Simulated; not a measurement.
**C2H2FI (SMILES F/C=C\I): revPBE/def2-SVP (core potential)**

Aim: the vertical singlet–triplet gap of C2H2FI at revPBE/def2-SVP (core potential), from 2 runs. 

The results are computed with an electronic-structure code.

76 further runs of the same task are left out: 1 that didn't finish, 75 set aside as unsound or not needed. Runs told in other sessions of the task aren't counted.

## 1. The structure to begin with

C2H2FI: 6 atoms, total charge 0, spin state singlet. SMILES: `F/C=C\I`. The shape is that of a PBE0-D4/def2-TZVP optimisation.

Bond lengths: F1–C2 1.327 Å, C2–C3 1.319 Å, C3–I4 2.062 Å, C2–H5 1.085 Å, C3–H6 1.080 Å. Angles: F1–C2–C3 123.6°, C2–C3–I4 123.8°, F1–C2–H5 113.0°, C3–C2–H5 123.4°, C2–C3–H6 120.1°, I4–C3–H6 116.1°.

## 2. A single-point energy at revPBE/def2-SVP (core potential)

Contents of in.yaml:

```yaml
crystal:
  periodic: [false, false, false]
  atoms:
    - {symbol: F, position_ang: [0.570800, -0.814500, -1.406100]}
    - {symbol: C, position_ang: [0.653000, -0.030300, -0.338500]}
    - {symbol: C, position_ang: [-0.359500, 0.204900, 0.473800]}
    - {symbol: I, position_ang: [-2.240600, -0.602600, 0.226400]}
    - {symbol: H, position_ang: [1.640500, 0.397900, -0.202700]}
    - {symbol: H, position_ang: [-0.229200, 0.853400, 1.327300]}
basis:
  gaussian:
    orbitals: def2-SVP
hamiltonian:
  xc: {name: revPBE}
accuracy: high
output: {orbitals: {seedname: orbitals}}
```

On the command line:

```bash
$ dft run in.yaml --threads 1 --pin off --max-ram 2610MiB --events-out events.jsonl --progress --plain --runs-dir runs
```

Output:

```text
Warning: RAYON_NUM_THREADS=1 ignored (pool sized by the plan → 1); use --threads N
Functional definition: revPBE
  name "revPBE"
  parameter kappa = 1.245
  parameter beta = 0.06672455060314922
  exchange = pbe_x(kappa = kappa, mu = beta*pi^2/3)
  correlation = pbe_c(beta = beta)
1846 factors; integrals over basis functions are off by at most 3.6e-9 eV
mean field evaluation 1: about -12913.0863 eV, gradient 4.8e1 eV
mean field evaluation 2: about -12901.6303 eV, gradient 7.5e1 eV
mean field evaluation 4: about -12918.9724 eV, gradient 9.9e0 eV
mean field evaluation 8: about -12919.1927 eV, gradient 1.6e-1 eV
mean field evaluation 16: about -12919.1927 eV, gradient 3.2e-6 eV
mean field -12919.19274747 eV, -474.7715765260 hartree, gradient 2.5e-8 eV, S^2 0.000000; 0 other end points of the search recorded, 0 dependent functions left out
reference -12919.19275049 eV, -474.7715766370 hartree; 24, 24 occupied and 54, 54 virtual orbitals, 1846 factors
Total energy: -12919.19275049 eV, -474.7715766370 hartree
```

Run time: 4.5 s. Hardware: 1 thread of Arm Neoverse V2, shared host; peak memory 0.2 GiB.

## 3. The triplet, same level

Contents of input.yaml:

```yaml
crystal:
  periodic: [false, false, false]
  atoms:
    - {symbol: F, position_ang: [0.570800, -0.814500, -1.406100]}
    - {symbol: C, position_ang: [0.653000, -0.030300, -0.338500]}
    - {symbol: C, position_ang: [-0.359500, 0.204900, 0.473800]}
    - {symbol: I, position_ang: [-2.240600, -0.602600, 0.226400]}
    - {symbol: H, position_ang: [1.640500, 0.397900, -0.202700]}
    - {symbol: H, position_ang: [-0.229200, 0.853400, 1.327300]}
basis:
  gaussian: {orbitals: def2-SVP}
magnetization: {spin_polarized: true, initial_magnetization: 2}
hamiltonian: {xc: {name: revPBE}}
accuracy: high
output: {orbitals: {seedname: orbitals}}
```

On the command line:

```bash
$ dft run input.yaml --threads 1 --pin off --max-ram 2610MiB --events-out events.jsonl --progress --plain --runs-dir runs
```

Output, cut to the lines that bear on the results:

```text
Warning: RAYON_NUM_THREADS=1 ignored (pool sized by the plan → 1); use --threads N
[... 6 set-up lines as earlier in the session ...]
1846 factors; integrals over basis functions are off by at most 3.6e-9 eV
mean field evaluation 1: about -12900.2142 eV, gradient 4.8e1 eV
mean field evaluation 2: about -12850.7391 eV, gradient 1.0e2 eV
mean field evaluation 4: about -12912.3550 eV, gradient 1.8e1 eV
mean field evaluation 8: about -12914.8504 eV, gradient 4.7e0 eV
mean field evaluation 16: about -12915.0346 eV, gradient 1.3e-2 eV
mean field evaluation 32: about -12915.0346 eV, gradient 2.2e-7 eV
mean field evaluation 64: about -12914.8721 eV, gradient 2.1e0 eV
mean field -12915.03464628 eV, -474.6187691258 hartree, gradient 6.2e-8 eV, S^2 2.002142; 8 other end points of the search recorded, 0 dependent functions left out
reference -12915.03464953 eV, -474.6187692453 hartree; 25, 23 occupied and 53, 55 virtual orbitals, 1846 factors
Total energy: -12915.03464953 eV, -474.6187692453 hartree
```

Wall time 20 s (1 thread of Arm Neoverse V2, shared host); peak memory 0.25 GiB.

## 4. Outcome

Level: revPBE/def2-SVP (core potential).

| quantity | value |
| --- | --- |
| singlet: total energy | -474.77158 Eh |
| singlet: HOMO energy | -5.75 eV |
| singlet: LUMO energy | -1.40 eV |
| singlet: HOMO–LUMO gap | 4.36 eV |
| triplet: total energy | -474.61877 Eh |
| triplet: HOMO energy (highest over α and β) | -1.59 eV |
| triplet: ⟨S²⟩ | 2.002 |
| vertical energy of the triplet above the singlet | 4.158 eV |

What this shows: At this shape the triplet lies 4.16 eV (96 kcal/mol) above the singlet.
